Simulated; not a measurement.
# Ta: a trial structure relaxed

Where does Ta go from the start given, samarium (9R) type (R-3m, No. 166)?

Program: an electronic-structure code. Level of theory: DFT PBEsol, scalar-relativistic, plane waves, PAW. These are calculated values, not measurements.

## (1) The starting structure

Symmetry: R-3m, No. 166, trigonal system. The conventional cell has a = 3.134 Å, b = 3.134 Å, c = 22.723 Å, α = 90.00°, β = 90.00°, γ = 120.00°. Around Ta (site symmetry -3m) lie 12 Ta at 3.11 to 3.13 Å. Ta (site symmetry 3m) has 12 Ta at 3.11 to 3.13 Å as nearest neighbours.

Structure file:

```cif
data_structure
_symmetry_space_group_name_H-M 'R-3m:H'
_symmetry_Int_Tables_number 166
_cell_length_a 3.1344
_cell_length_b 3.1344
_cell_length_c 22.7228
_cell_angle_alpha 90.000
_cell_angle_beta 90.000
_cell_angle_gamma 120.000
_cell_volume 193.34
loop_
_atom_site_label
_atom_site_type_symbol
_atom_site_symmetry_multiplicity
_atom_site_Wyckoff_symbol
_atom_site_fract_x
_atom_site_fract_y
_atom_site_fract_z
_atom_site_occupancy
Ta1 Ta 3 a 0.00000 0.00000 0.00000 1
Ta2 Ta 6 c 0.00000 0.00000 0.22222 1
```

## (2) A first look at the start

Input file input.yaml:

```yaml
crystal:
  lattice:
    - [1.5672173524, 0.9048333602, 7.574263125]
    - [-1.5672173524, 0.9048333602, 7.574263125]
    - [0.0, -1.8096667206, 7.574263125]
  atoms:
    - { symbol: Ta, position: [0.0, 0.0, 0.0] }
    - { symbol: Ta, position: [0.22222, 0.22222, 0.22222] }
    - { symbol: Ta, position: [0.77778, 0.77778, 0.77778] }
basis:
  ecutwfc: 420
kpoints:
  mp_grid: { grid: [6, 6, 6] }
hamiltonian:
  xc: pbesol
scf:
  occupations: { method: gaussian, width: 0.1 }
  lower_state_search: "off"
output:
  forces: true
  stress: true
  eigenvalues: true
```

What it wrote, cut to the lines that bear on the results:

```text
Warning: RAYON_NUM_THREADS=1 ignored (pool sized by the plan → 1); use --threads N
[...]
Pseudopotentials: kind: paw
Pseudopotential: Ta, paw, valence charge 13, recommended cutoff 420 eV (normal), Ta.paw
Functional definition: PBEsol
[...]
Crystal: 3 atoms, lattice volume = 64.445 Å³
Basis set: ecut = 420 eV, 1255 PW (Γ), FFT grids on a1−a3, a2−a3, a3, exchange–correlation on 48×48×108 points (8 copies of the dense FFT grid, shifted against one another)
Bands: 24, of which v1, the nominal top of the filled ones, is band 20 counted from 1 (19 counted from 0)
Symmetry: 12 space group operations
Space group: R-3m (ITA 166), of the structure as read, at distance tolerance 4.0e-5 Å
k-points: 32 of 216
[...]
SCF iter   6: F=-29417.669259 eV  HF=-29417.669259 eV  |F-HF|=1.62e-9  |Δ(HF+E_count)|=   2.98e-8  Δρ=3.10e-6  dr2=5.58e-9  ethr=2.56e-10  ⟨swp⟩=4.9  Hψ=2796  notcnv=0
[...]
SCF converged after 6 iterations
Free energy (F): -29417.669259 eV
[...]
E sigma→0 (E₀):  -29417.655798 eV
Entropy (-TS):   -0.026923 eV (-8.974 meV/atom)
Fermi energy:    15.489096 eV
[...]
--- Forces (eV/Å), atoms counted from 1 ---
  atom   1  Ta     0.00000000     0.00000000     0.00000000
  atom   2  Ta     0.00000000    -0.00000000     0.01281197
  atom   3  Ta    -0.00000000     0.00000000    -0.01281197
[...]
--- Stress (GPa, compression-positive) ---
      -26.074351       0.000000       0.000000
        0.000000     -26.074351      -0.000000
        0.000000      -0.000000     -22.257881
  P = ⅓ Tr σ = -24.8022 GPa (-248.022 kbar)
--- Band table (eV; the first three rows and the last of 32) ---
[... band rows left out ...]
[...]
```

It took 1.7 s on 1 thread of an x86-64 CPU, shared host; peak memory 0.4 GiB.

Read-out: pressure -24.8 GPa, largest force 0.01 eV/Å, gap on this mesh none (metal). With stress or forces this large, a rough relaxation on a coarse mesh goes ahead of the careful one.

## (3) A loose first relaxation

input.yaml, as its differences from that of step 2:

```diff
@@ -22 +22,6 @@
   eigenvalues: true
+relax:
+  adjacent_minimum: "off"
+  f_tol: 0.04
+  max_steps: 70
+  cell: { stress_tol: 0.4 }
```

What it wrote:

```text
Warning: RAYON_NUM_THREADS=1 ignored (pool sized by the plan → 1); use --threads N
basis.fft_grid_basis auto: the FFT boxes are laid along the combinations [[1, 0, -1], [0, 1, -1], [0, 0, 1]] of the cell's own vectors, 3.134, 3.134 and 7.787 Å long. The dense box has 24×24×54 points. Along the cell's own vectors, as sized, it would have 54×54×54, 5.06 times as many. Of the 12 symmetry operations that the crystal satisfies within crystal.symmetry.tolerance (time reversal apart; of a slab, those that keep its plane) the dense box along the cell's own vectors carries 12, and the one as laid loses 8 of those. basis.fft_grid_basis: typed keeps the cell's own vectors: state it where this run's energies or levels are differenced outside the engine with another run's, or held beside a run that keeps those vectors.
Engine: dft, x86_64-unknown-linux-gnu
Pseudopotentials: kind: paw
Pseudopotential: Ta, paw, valence charge 13, recommended cutoff 420 eV (normal), Ta.paw
Functional definition: PBEsol
  exchange = pbesol_x
  correlation = pbesol_c
Crystal: 3 atoms, lattice volume = 64.445 Å³
Basis set: ecut = 420 eV, 1255 PW (Γ), FFT grids on a1−a3, a2−a3, a3, exchange–correlation on 48×48×108 points (8 copies of the dense FFT grid, shifted against one another)
Bands: 24, of which v1, the nominal top of the filled ones, is band 20 counted from 1 (19 counted from 0)
Symmetry: 12 space group operations
Space group: R-3m (ITA 166), of the structure as read, at distance tolerance 4.0e-5 Å
k-points: 32 of 216
Non-local potential: Ta, projectors of the file, l = 0: 3, l = 1: 2, l = 2: 2, l = 3: 1
PAW form: soft (Blöchl's): semilocal exchange-correlation on the pseudo side does not see the compensation charge
PAW frozen core: Ta, regenerated for the run's functional, and the local potential with it (the file was generated under x = pbe(κ = 0.804, μ = 0.2195149727645171), c = pbe(β = 0.06672455060314922))
PAW one-centre angular grid: Ta, 590 points (default); XC on 64 Gauss nodes
Initial density: superposition of atomic densities (neutral atoms: chi_scale 0, normalization atom), corrected by the library's trained network
Initial wavefunctions: pseudopotential atomic-orbital guess
Functional: x = pbesol(κ = 0.804, μ = 0.12345679012345678), c = pbesol(β = 0.046)
SCF iter   1: F=—  HF=-29417.672527 eV  |F-HF|=—  |Δ(HF+E_count)|=         —  Δρ=4.85e-3  dr2=2.64e-2  ethr=1.77e-3  ⟨swp⟩=4.5  Hψ=3153  notcnv=0
preconditioner: auto → Kerker (q_TF=auto, 2.509 Å⁻¹)  [metal: Δε(μ)=0.007 eV  Ē_g=3.422 eV  σ=0.100 eV  W_gap=0.04  n_scr=18 (ndim 8)  ℏωp=17.9 eV  f_vac=0.000  D(μ)=5.33/eV (n_scr^D=56)]
SCF iter   2: F=—  HF=-29417.670082 eV  |F-HF|=—  |Δ(HF+E_count)|=   2.44e-3  Δρ=2.64e-3  dr2=6.16e-3  ethr=6.76e-5  ⟨swp⟩=1.0  Hψ=1027  notcnv=0
SCF iter   3: F=—  HF=-29417.669277 eV  |F-HF|=—  |Δ(HF+E_count)|=   8.06e-4  Δρ=3.66e-4  dr2=1.08e-4  ethr=1.58e-5  ⟨swp⟩=1.8  Hψ=835  notcnv=0
SCF iter   4: F=—  HF=-29417.669249 eV  |F-HF|=—  |Δ(HF+E_count)|=   2.80e-5  Δρ=7.29e-5  dr2=4.32e-6  ethr=2.77e-7  ⟨swp⟩=2.2  Hψ=963  notcnv=0
SCF iter   5: F=—  HF=-29417.669259 eV  |F-HF|=—  |Δ(HF+E_count)|=   1.06e-5  Δρ=1.47e-5  dr2=1.75e-7  ethr=1.11e-8  ⟨swp⟩=2.0  Hψ=1005  notcnv=0
SCF iter   6: F=-29417.669259 eV  HF=-29417.669259 eV  |F-HF|=1.62e-9  |Δ(HF+E_count)|=   2.98e-8  Δρ=3.10e-6  dr2=5.58e-9  ethr=2.56e-10  ⟨swp⟩=4.9  Hψ=2796  notcnv=0
SCF 1 converged in 6 iterations: F = -29417.669259 eV  dr2 = 5.58e-9
relax step   1: F+E_penalty+E_count = -29417.66925932 eV  Δ(F+E_penalty+E_count) = +0.000e0 eV  max|allowed force component| = 1.281e-2 eV/Å  Δτ_max = 0.0000 Å  P = -24.802 GPa  Ω = 64.445 Å³  (6 SCF iters, dr2 threshold 1.00e-7 eV, accepted)
Crystal: 3 atoms, lattice volume = 55.923 Å³
Basis set: ecut = 420 eV, 1081 PW (Γ), FFT grids on a1−a3, a2−a3, a3, exchange–correlation on 48×48×108 points (8 copies of the dense FFT grid, shifted against one another)
Initial density: handed on by an earlier stage of this run
Initial wavefunctions: those handed on with the density
iter 1 solved again at ethr=2.58e-5 eV; its pass at ethr=3.10e-3 eV (dr2=1.01e-2 eV) is discarded
SCF iter   1: F=—  HF=-29418.555975 eV  |F-HF|=—  |Δ(HF+E_count)|=         —  Δρ=4.23e-3  dr2=9.17e-3  ethr=2.58e-5  ⟨swp⟩=1.6  Hψ=4918  notcnv=0
preconditioner: auto → Kerker (q_TF=auto, 2.569 Å⁻¹)  [metal: Δε(μ)=0.034 eV  Ē_g=3.902 eV  σ=0.100 eV  W_gap=0.19  n_scr=16 (ndim 8)  ℏωp=19.2 eV  f_vac=0.000  D(μ)=3.33/eV (n_scr^D=36)]
SCF iter   2: F=—  HF=-29418.557227 eV  |F-HF|=—  |Δ(HF+E_count)|=   1.25e-3  Δρ=2.46e-3  dr2=3.01e-3  ethr=2.35e-5  ⟨swp⟩=1.0  Hψ=768  notcnv=0
SCF iter   3: F=—  HF=-29418.557252 eV  |F-HF|=—  |Δ(HF+E_count)|=   2.44e-5  Δρ=2.85e-4  dr2=4.89e-5  ethr=7.71e-6  ⟨swp⟩=2.1  Hψ=1024  notcnv=0
SCF iter   4: F=—  HF=-29418.557238 eV  |F-HF|=—  |Δ(HF+E_count)|=   1.32e-5  Δρ=3.54e-5  dr2=6.99e-7  ethr=1.25e-7  ⟨swp⟩=2.0  Hψ=1004  notcnv=0
iter 5 did not close the SCF: its close was put off for the readings that it lacked (scf_convergence_deferred on its scf_iter line)
SCF iter   5: F=-29418.557238 eV  HF=-29418.557238 eV  |F-HF|=1.42e-8  |Δ(HF+E_count)|=   1.41e-7  Δρ=9.03e-6  dr2=3.92e-8  ethr=1.79e-9  ⟨swp⟩=2.8  Hψ=1319  notcnv=0
SCF iter   6: F=-29418.557238 eV  HF=-29418.557238 eV  |F-HF|=5.57e-10  |Δ(HF+E_count)|=   8.63e-9  Δρ=1.50e-6  dr2=9.90e-10  ethr=1.00e-10  ⟨swp⟩=3.0  Hψ=2789  notcnv=0
SCF 2 converged in 6 iterations: F = -29418.557238 eV  dr2 = 9.90e-10
relax step   2: F+E_penalty+E_count = -29418.55723826 eV  Δ(F+E_penalty+E_count) = -8.880e-1 eV  max|allowed force component| = 3.022e-4 eV/Å  Δτ_max = 0.0009 Å  P = -5.726 GPa  Ω = 55.923 Å³  energy of the carried Pulay correction = +2.300e-3 eV  (6 SCF iters, dr2 threshold 3.00e-7 eV, accepted)
Crystal: 3 atoms, lattice volume = 53.523 Å³
Basis set: ecut = 420 eV, 1039 PW (Γ), FFT grids on a1−a3, a2−a3, a3, exchange–correlation on 48×48×108 points (8 copies of the dense FFT grid, shifted against one another)
iter 1 solved again at ethr=2.62e-5 eV; its pass at ethr=3.10e-3 eV (dr2=1.02e-2 eV) is discarded
SCF iter   1: F=—  HF=-29418.627182 eV  |F-HF|=—  |Δ(HF+E_count)|=         —  Δρ=4.49e-3  dr2=1.06e-2  ethr=2.62e-5  ⟨swp⟩=1.8  Hψ=4884  notcnv=0
preconditioner: auto → Kerker (q_TF=auto, 2.588 Å⁻¹)  [metal: Δε(μ)=0.022 eV  Ē_g=4.075 eV  σ=0.100 eV  W_gap=0.12  n_scr=18 (ndim 8)  ℏωp=19.7 eV  f_vac=0.000  D(μ)=3.03/eV (n_scr^D=36)]
SCF iter   2: F=—  HF=-29418.625308 eV  |F-HF|=—  |Δ(HF+E_count)|=   1.87e-3  Δρ=2.56e-3  dr2=3.62e-3  ethr=2.62e-5  ⟨swp⟩=1.0  Hψ=768  notcnv=0
SCF iter   3: F=—  HF=-29418.624238 eV  |F-HF|=—  |Δ(HF+E_count)|=   1.07e-3  Δρ=2.58e-4  dr2=2.10e-5  ethr=9.27e-6  ⟨swp⟩=2.2  Hψ=990  notcnv=0
SCF iter   4: F=—  HF=-29418.624238 eV  |F-HF|=—  |Δ(HF+E_count)|=   1.42e-7  Δρ=3.20e-5  dr2=3.24e-7  ethr=5.38e-8  ⟨swp⟩=2.7  Hψ=1414  notcnv=0
iter 5 did not close the SCF: its close was put off for the readings that it lacked (scf_convergence_deferred on its scf_iter line)
SCF iter   5: F=-29418.624238 eV  HF=-29418.624238 eV  |F-HF|=3.17e-9  |Δ(HF+E_count)|=   1.19e-8  Δρ=5.40e-6  dr2=1.24e-8  ethr=8.30e-10  ⟨swp⟩=1.8  Hψ=1087  notcnv=0
SCF iter   6: F=-29418.624238 eV  HF=-29418.624238 eV  |F-HF|=1.75e-10  |Δ(HF+E_count)|=   2.02e-9  Δρ=9.19e-7  dr2=4.47e-10  ethr=3.18e-11  ⟨swp⟩=2.3  Hψ=2290  notcnv=0
SCF 3 converged in 6 iterations: F = -29418.624238 eV  dr2 = 4.47e-10
relax step   3: F+E_penalty+E_count = -29418.62423778 eV  Δ(F+E_penalty+E_count) = -6.700e-2 eV  max|allowed force component| = 1.501e-3 eV/Å  Δτ_max = 0.0002 Å  P = +2.368 GPa  Ω = 53.523 Å³  energy of the carried Pulay correction = +3.003e-3 eV  (6 SCF iters, dr2 threshold 3.00e-7 eV, accepted)
Crystal: 3 atoms, lattice volume = 53.865 Å³
iter 1 solved again at ethr=1.12e-5 eV; its pass at ethr=3.10e-3 eV (dr2=4.36e-3 eV) is discarded
SCF iter   1: F=—  HF=-29418.639142 eV  |F-HF|=—  |Δ(HF+E_count)|=         —  Δρ=2.77e-3  dr2=4.19e-3  ethr=1.12e-5  ⟨swp⟩=2.1  Hψ=4436  notcnv=0
preconditioner: auto → Kerker (q_TF=auto, 2.585 Å⁻¹)  [metal: Δε(μ)=0.038 eV  Ē_g=4.062 eV  σ=0.100 eV  W_gap=0.20  n_scr=18 (ndim 8)  ℏωp=19.6 eV  f_vac=0.000  D(μ)=3.13/eV (n_scr^D=36)]
SCF iter   2: F=—  HF=-29418.638215 eV  |F-HF|=—  |Δ(HF+E_count)|=   9.27e-4  Δρ=1.55e-3  dr2=1.40e-3  ethr=1.07e-5  ⟨swp⟩=1.0  Hψ=768  notcnv=0
SCF iter   3: F=—  HF=-29418.637750 eV  |F-HF|=—  |Δ(HF+E_count)|=   4.65e-4  Δρ=1.61e-4  dr2=9.67e-6  ethr=3.60e-6  ⟨swp⟩=2.2  Hψ=953  notcnv=0
SCF iter   4: F=—  HF=-29418.637746 eV  |F-HF|=—  |Δ(HF+E_count)|=   3.15e-6  Δρ=2.23e-5  dr2=1.39e-7  ethr=2.48e-8  ⟨swp⟩=2.8  Hψ=1381  notcnv=0
iter 5 did not close the SCF: its close was put off for the readings that it lacked (scf_convergence_deferred on its scf_iter line)
SCF iter   5: F=-29418.637746 eV  HF=-29418.637746 eV  |F-HF|=2.40e-10  |Δ(HF+E_count)|=   2.70e-9  Δρ=2.69e-6  dr2=2.31e-9  ethr=3.57e-10  ⟨swp⟩=2.1  Hψ=1013  notcnv=0
SCF iter   6: F=-29418.637746 eV  HF=-29418.637746 eV  |F-HF|=2.91e-11  |Δ(HF+E_count)|=  7.28e-11  Δρ=3.38e-7  dr2=5.41e-11  ethr=5.92e-12  ⟨swp⟩=2.0  Hψ=2118  notcnv=0
SCF 4 converged in 6 iterations: F = -29418.637746 eV  dr2 = 5.41e-11
relax step   4: F+E_penalty+E_count = -29418.63774641 eV  Δ(F+E_penalty+E_count) = -1.351e-2 eV  max|allowed force component| = 7.947e-4 eV/Å  Δτ_max = 0.0000 Å  P = +0.850 GPa  Ω = 53.865 Å³  energy of the carried Pulay correction = +2.897e-3 eV  (6 SCF iters, dr2 threshold 3.00e-7 eV, accepted)
Crystal: 3 atoms, lattice volume = 54.007 Å³
Basis set: ecut = 420 eV, 1045 PW (Γ), FFT grids on a1−a3, a2−a3, a3, exchange–correlation on 48×48×108 points (8 copies of the dense FFT grid, shifted against one another)
iter 1 solved again at ethr=1.18e-5 eV; its pass at ethr=3.10e-3 eV (dr2=4.59e-3 eV) is discarded
SCF iter   1: F=—  HF=-29418.643036 eV  |F-HF|=—  |Δ(HF+E_count)|=         —  Δρ=2.74e-3  dr2=4.45e-3  ethr=1.18e-5  ⟨swp⟩=1.9  Hψ=4296  notcnv=0
preconditioner: auto → Kerker (q_TF=auto, 2.584 Å⁻¹)  [metal: Δε(μ)=0.089 eV  Ē_g=4.063 eV  σ=0.100 eV  W_gap=0.47  n_scr=18 (ndim 8)  ℏωp=19.6 eV  f_vac=0.000  D(μ)=2.79/eV (n_scr^D=30)]
SCF iter   2: F=—  HF=-29418.642078 eV  |F-HF|=—  |Δ(HF+E_count)|=   9.58e-4  Δρ=1.53e-3  dr2=1.32e-3  ethr=1.14e-5  ⟨swp⟩=1.1  Hψ=770  notcnv=0
SCF iter   3: F=—  HF=-29418.641623 eV  |F-HF|=—  |Δ(HF+E_count)|=   4.55e-4  Δρ=2.72e-4  dr2=1.65e-4  ethr=3.38e-6  ⟨swp⟩=2.2  Hψ=945  notcnv=0
SCF iter   4: F=—  HF=-29418.641616 eV  |F-HF|=—  |Δ(HF+E_count)|=   6.23e-6  Δρ=1.00e-4  dr2=3.13e-6  ethr=4.23e-7  ⟨swp⟩=1.4  Hψ=789  notcnv=0
SCF iter   5: F=-29418.641616 eV  HF=-29418.641616 eV  |F-HF|=5.34e-8  |Δ(HF+E_count)|=   6.55e-7  Δρ=1.28e-5  dr2=8.35e-8  ethr=7.69e-10  ⟨swp⟩=7.2  Hψ=3581  notcnv=0
SCF 5 converged in 5 iterations: F = -29418.641616 eV  dr2 = 8.35e-8
relax step   5: F+E_penalty+E_count = -29418.64161557 eV  Δ(F+E_penalty+E_count) = -3.869e-3 eV  max|allowed force component| = 1.848e-2 eV/Å  Δτ_max = 0.0001 Å  P = +0.307 GPa  Ω = 54.007 Å³  energy of the carried Pulay correction = +2.852e-3 eV  (5 SCF iters, dr2 threshold 3.00e-7 eV, accepted)
Basis set: ecut = 420 eV, 1045 PW (Γ), FFT grids on a1−a3, a2−a3, a3, exchange–correlation on 40×40×108 points (8 copies of the dense FFT grid, shifted against one another)
Initial wavefunctions: pseudopotential atomic-orbital guess (no wavefunctions were taken with the density)
iter 1 solved again at ethr=4.74e-8 eV; its pass at ethr=3.10e-3 eV (dr2=1.85e-5 eV) is discarded
SCF iter   1: F=—  HF=-29418.640210 eV  |F-HF|=—  |Δ(HF+E_count)|=         —  Δρ=1.47e-4  dr2=1.24e-6  ethr=4.74e-8  ⟨swp⟩=4.1  Hψ=5428  notcnv=0
preconditioner: auto → Kerker (q_TF=auto, 2.584 Å⁻¹)  [metal: Δε(μ)=0.065 eV  Ē_g=4.064 eV  σ=0.100 eV  W_gap=0.35  n_scr=18 (ndim 8)  ℏωp=19.6 eV  f_vac=0.000  D(μ)=2.85/eV (n_scr^D=30)]
SCF iter   2: F=—  HF=-29418.640216 eV  |F-HF|=—  |Δ(HF+E_count)|=   5.64e-6  Δρ=7.71e-5  dr2=3.37e-7  ethr=3.18e-9  ⟨swp⟩=1.1  Hψ=804  notcnv=0
SCF iter   3: F=—  HF=-29418.640216 eV  |F-HF|=—  |Δ(HF+E_count)|=   4.63e-7  Δρ=5.18e-6  dr2=3.28e-8  ethr=8.65e-10  ⟨swp⟩=2.3  Hψ=1386  notcnv=0
SCF iter   4: F=-29418.640216 eV  HF=-29418.640216 eV  |F-HF|=1.24e-10  |Δ(HF+E_count)|=  2.18e-10  Δρ=1.61e-6  dr2=6.87e-10  ethr=4.92e-12  ⟨swp⟩=3.3  Hψ=2635  notcnv=0
SCF 6 converged in 4 iterations: F = -29418.640216 eV  dr2 = 6.87e-10
relax step   6: F+E_penalty+E_count = -29418.64021603 eV  Δ(F+E_penalty+E_count) = +1.400e-3 eV  max|allowed force component| = 1.848e-2 eV/Å  Δτ_max = 0.0000 Å  P = +0.272 GPa  Ω = 54.007 Å³  stress off target by 2.82e-1 GPa  SCF on the basis re-selected at this cell (its energy is not comparable with the rows above)  (4 SCF iters)
basis re-selected at this cell: Δ(F+E_penalty+E_count) = +1.400e-3 eV, ΔP = -0.035 GPa vs the last step (what re-selecting the basis moved, of the pressure what is left beyond the Pulay correction that the steps carried, after the strain that the cell walked since its last selection, with what the two solves' SCF thresholds leave and, on support functions, any second-order correction that the steps lacked; it is no measure of the basis error at this ecutwfc). The dense FFT grid was sized anew with the basis: this SCF ran on 20×20×54 points, the steps before it on 24×24×54, so part of this shift can come from that change (see relax.cell in the input reference). This SCF's stress stands 2.82e-1 GPa from its target on what of the cell is left free (relax.cell.stress_tol is 4.00e-1 GPa) and its largest allowed force component is 1.85e-2 eV/Å (relax.f_tol is 4.00e-2 eV/Å): within both
SCF converged after 4 iterations
Free energy (F): -29418.640216 eV
Harris-Foulkes:  -29418.640216 eV  (|F-HF|=1.24e-10)
Internal energy: -29418.625994 eV  (E = F + TS)
E sigma→0 (E₀):  -29418.633105 eV
Entropy (-TS):   -0.014222 eV (-4.741 meV/atom)
Fermi energy:    18.938744 eV
--- Per-component energies (eV) ---
  E_band       = -313.632774
  E_kinetic    = 1099.286753
  E_local      = -1655.584665  (includes V_loc(G=0)·N_el)
  E_nonlocal   = 52.908381
  E_hartree    = 573.242111
  E_xc         = -650.871948
  E_vxc        = -611.332517  (∫ρ·V_xc dr)
  E_paw        = -24817.640460  (= ΣΔE_a)
  E_vpaw       = -345.394789  (= ΣTr[D̂ρ^β])
  E_aug_tail   = 0.000430  (compensation charges beyond the density's cutoff)
  E_ewald      = -4020.607535
  E_core_change = 0.640939  (= ΣΔE_core)
  E_smearing   = -0.014222  (= −TS)
  E_closure    = -0.000000  (closes the sum)
  Σ components = -29418.640216   (vs F -29418.640216, Δ=0.00e0)
--- Forces (eV/Å), atoms counted from 1 ---
  atom   1  Ta     0.00000000     0.00000000     0.00000000
  atom   2  Ta     0.00000000    -0.00000000     0.01847555
  atom   3  Ta     0.00000000     0.00000000    -0.01847555
  max |Σ_I F_I| component: 3.47e-18 eV/Å
--- Stress (GPa, compression-positive) ---
        0.267493       0.000000       0.000000
        0.000000       0.267493      -0.000000
       -0.000000      -0.000000       0.281585
  P = ⅓ Tr σ = 0.2722 GPa (2.722 kbar)
--- Band table (eV; the first three rows and the last of 32) ---
  k-point 0: bands = ["-48.5189", "-48.4572", "-48.4567", "-15.3450", "-15.3225", "-14.5514", "-14.5159", "-14.5159", "-14.5015", "-14.5015", "-14.4237", "-14.4237", "10.5699", "13.3852", "13.4081", "18.0434", "18.0479", "18.5915", "19.3376", "19.3376", "19.5403", "19.5403", "19.9520", "19.9520"]
  k-point 1: bands = ["-48.4909", "-48.4401", "-48.4330", "-15.3248", "-15.2502", "-14.7921", "-14.7376", "-14.7106", "-14.5893", "-14.5719", "-14.5709", "-14.4745", "11.6117", "14.1820", "14.5521", "17.1931", "17.3711", "18.3156", "18.5535", "19.2757", "19.6724", "20.2102", "20.5206", "20.7284"]
  k-point 2: bands = ["-48.4320", "-48.4005", "-48.3931", "-15.4324", "-15.4068", "-15.2941", "-15.0574", "-14.9125", "-14.7260", "-14.7078", "-14.6449", "-14.5796", "13.7119", "14.6972", "15.3833", "16.2938", "16.4007", "18.0837", "18.7935", "19.0632", "19.5173", "19.9473", "22.2233", "22.3102"]
  k-point 31: bands = ["-48.4984", "-48.4982", "-48.4362", "-15.5772", "-14.8355", "-14.8078", "-14.5370", "-14.5370", "-14.4578", "-14.4578", "-14.4463", "-14.4463", "11.5579", "11.5634", "13.9225", "18.0633", "18.1111", "19.1782", "19.3344", "19.3344", "19.6147", "19.6147", "19.8308", "19.8308"]
--- Relaxed structure (5 steps of the walk, 5 accepted, 1 SCFs on fresh bases) ---
  F+E_penalty+E_count = -29418.64021603 eV   max|allowed force component| = 1.848e-2 eV/Å   (the final SCF, on the basis selected at the relaxed cell)
  cell:  # Å, volume = 54.0074 Å³
    - [1.4420465760696926, 0.8325659788448205, 7.497286757710975]
    - [-1.4420465760696926, 0.8325659788448205, 7.497286757710975]
    - [1.2903565875146522e-33, -1.6651319577886246, 7.4972867576999835]
  atoms:
    - { symbol: Ta, position: [5.467264467202349e-22, 5.467264467177839e-22, 5.467264465254051e-22] }
    - { symbol: Ta, position: [0.22227375724783574, 0.22227375724783574, 0.22227375724783577] }
    - { symbol: Ta, position: [0.7777262427521643, 0.7777262427521643, 0.7777262427521644] }
```

Run time: 7.6 s. Hardware: 1 thread of an x86-64 CPU, shared host; peak memory 0.41 GiB.

Step by step:

| step | E - E(step 1) (eV/cell) | largest force component (eV/Å) | pressure (GPa) | volume (Å³) |
| --- | --- | --- | --- | --- |
| 1 | 0.0000 | 0.0128 | -24.80 | 64.45 |
| 2 | -0.8880 | 0.0003 | -5.73 | 55.92 |
| 3 | -0.9550 | 0.0015 | 2.37 | 53.52 |
| 4 | -0.9685 | 0.0008 | 0.85 | 53.87 |
| 5 | -0.9724 | 0.0185 | 0.31 | 54.01 |
| 6 | -0.9710 | 0.0185 | 0.27 | 54.01 |

Step 1 is the start. Step 6 repeats the geometry before it on a plane-wave basis chosen anew for that cell, so its energy need not be comparable with the rows above.

Lengths and angles in the start's conventional setting:

|  | before | after | change |
| --- | --- | --- | --- |
| a (Å) | 3.134 | 2.884 | -8.0 % |
| b (Å) | 3.134 | 2.884 | -8.0 % |
| c (Å) | 22.723 | 22.492 | -1.0 % |
| volume (Å³/atom) | 21.48 | 18.00 | -16.2 % |
| shortest distance (Å) | 3.106 | 2.884 | -7.2 % |
| space group (0.01 Å) | R-3m | R-3m | same |

The run keeps the 12 symmetry operations of the start, so it could not have lowered the symmetry.

(Continued in part 2 of 3.)
